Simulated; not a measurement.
# CoRh2O4: the cost of one run

Computed with an electronic-structure code (DFT PBE+U (U_eff = 3.3 eV on Co 3d), scalar-relativistic, plane waves, PAW, unless a step's input says otherwise).

## 1. Starting point

The structure is cubic, space group Fd-3m (No. 227). Conventional cell: a = 8.504 Å, b = 8.504 Å, c = 8.504 Å, α = 90.00°, β = 90.00°, γ = 90.00°. Co (site symmetry -43m) is surrounded by 4 O at 1.97 Å. Around Rh (site symmetry -3m) lie 6 O at 2.05 Å. O (site symmetry 3m) has 1 Co at 1.97 Å and 3 Rh at 2.05 Å as nearest neighbours.

Coordinates:

```cif
data_structure
_symmetry_space_group_name_H-M 'Fd-3m:1'
_symmetry_Int_Tables_number 227
_cell_length_a 8.5036
_cell_length_b 8.5036
_cell_length_c 8.5036
_cell_angle_alpha 90.000
_cell_angle_beta 90.000
_cell_angle_gamma 90.000
_cell_volume 614.90
loop_
_atom_site_label
_atom_site_type_symbol
_atom_site_symmetry_multiplicity
_atom_site_Wyckoff_symbol
_atom_site_fract_x
_atom_site_fract_y
_atom_site_fract_z
_atom_site_occupancy
Co1 Co 8 a 0.50000 0.00000 0.50000 1
Rh1 Rh 16 d 0.37500 0.87500 0.12500 1
O1 O 32 e 0.11614 0.38386 0.11614 1
```

Starting moments: Co 3.00 μB.

## 2. First run, at the start cell

Contents of input.yaml:

```yaml
crystal:
  lattice:
    - [0.0, 4.2517911642, 4.2517911642]
    - [4.2517911642, 0.0, 4.2517911642]
    - [4.2517911642, 4.2517911642, 0.0]
  atoms:
    - { symbol: Co, position: [0.5, 0.5, 0.5], spin: 3.0 }
    - { symbol: Co, position: [0.75, 0.75, 0.75], spin: 3.0 }
    - { symbol: Rh, position: [0.125, 0.125, 0.625] }
    - { symbol: Rh, position: [0.125, 0.125, 0.125] }
    - { symbol: Rh, position: [0.125, 0.625, 0.125] }
    - { symbol: Rh, position: [0.625, 0.125, 0.125] }
    - { symbol: O, position: [0.88386296, 0.34841111, 0.88386296] }
    - { symbol: O, position: [0.88386296, 0.88386296, 0.88386296] }
    - { symbol: O, position: [0.88386296, 0.88386296, 0.34841111] }
    - { symbol: O, position: [0.36613704, 0.36613703, 0.9015889] }
    - { symbol: O, position: [0.36613703, 0.9015889, 0.36613704] }
    - { symbol: O, position: [0.34841111, 0.88386296, 0.88386296] }
    - { symbol: O, position: [0.36613704, 0.36613703, 0.36613704] }
    - { symbol: O, position: [0.9015889, 0.36613704, 0.36613703] }
basis:
  ecutwfc: 420
  ecutrho_ratio: 4
kpoints:
  mp_grid: { grid: [3, 3, 3] }
hamiltonian:
  xc: pbe
  hubbard: { sites: [{ species: Co, l: d, u_eff: 3.3 }] }
scf:
  occupations: { method: gaussian, width: 0.05 }
output:
  forces: true
  stress: true
  eigenvalues: true
  populations: true
  hubbard: { sites: [{ species: Co, l: d }] }
magnetization:
  spin_polarized: true
```

Command:

```bash
$ dft run input.yaml --threads 4 --pin off --max-ram 10240MiB --backend cpu --events-out ev --progress --plain --runs-dir out
```

What time and memory should one allow on 4 threads of Intel Xeon Platinum 8488C (Sapphire Rapids), shared host?

About 12 s, with a peak of 1.2 GiB.
